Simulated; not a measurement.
Write a Python script for the program, Python API that makes vertical energies of changing the electron count of CH2FSSb, SMILES F[CH]1[S][SbH]1. Settings (for the species named): MP2, def2-SVPD basis, multiplicity 1.

```xyz
6

F     0.6536   -1.8231   -0.4302
C     0.4466   -0.4233   -0.2406
S     0.6479    0.0197    1.4749
Sb   -1.4527    0.1256    0.2884
H     0.9897    0.2305   -0.9708
H    -1.2430    1.8066   -0.1678
```

`ip_ch2fssb.py`:
```python
"""Removing and adding an electron on CH2FSSb at fixed geometry."""

import dft


def single_point(molecule, charge=0, unpaired=0):
    calc = (
        molecule.calculation()
        .basis(gaussian="def2-SVPD")
        .correlation("MP2")
    )
    if charge:
        calc = calc.charge(charge)
    if unpaired:
        calc = calc.spin("collinear", total=unpaired)
    return calc.run(threads=1).report["free_energy_ev"]

GEOMETRY = """
F     0.65360   -1.82310   -0.43020
C     0.44660   -0.42330   -0.24060
S     0.64790    0.01970    1.47490
Sb   -1.45270    0.12560    0.28840
H     0.98970    0.23050   -0.97080
H    -1.24300    1.80660   -0.16780
"""

system = dft.Crystal.molecule()
for line in GEOMETRY.strip().splitlines():
    symbol, *xyz = line.split()
    system = system.atom(symbol, [float(v) for v in xyz])

# delta-SCF style differences, no relaxation
parent = single_point(system, 0, 0)
cation = single_point(system, 1, 1)
print(f"E(N)   = {parent:.5f} eV")
print(f"E(N-1) = {cation:.5f} eV  (1 unpaired)")
print(f"vertical ionisation energy {cation - parent:.3f} eV")
anion = single_point(system, -1, 1)
print(f"E(N+1) = {anion:.5f} eV  (1 unpaired)")
print(f"vertical electron affinity {parent - anion:.3f} eV" + ("" if anion < parent else " (unbound in this basis)"))
print(f"fundamental gap IP - EA = {cation + anion - 2 * parent:.3f} eV")
```

```console
$ python ip_ch2fssb.py
E(N)   = -21104.67300 eV
E(N-1) = -21095.33466 eV  (1 unpaired)
vertical ionisation energy 9.338 eV
E(N+1) = -21104.80054 eV  (1 unpaired)
vertical electron affinity 0.128 eV
fundamental gap IP - EA = 9.211 eV
```

At this unrelaxed geometry removing an electron costs 9.34 eV and adding one releases 0.13 eV.

Notes:
- Total energies depend on the basis set; only differences at equal settings carry meaning.
- The geometry is a force-field or estimated start, not a minimum of this method, and the basis set is short of its limit. All parts are taken at fixed geometry, without zero-point energy. At an unrelaxed start these energies can be a whole eV from those at the minimum, and a small affinity can change sign.
- def2 sets replace the cores of elements past krypton by effective core potentials.
- Run time: 15 s on 1 thread of Arm Neoverse V2, on a shared host, peak memory 0.55 GiB.

(Lines on the test bed's own set-up are left out of the output.)
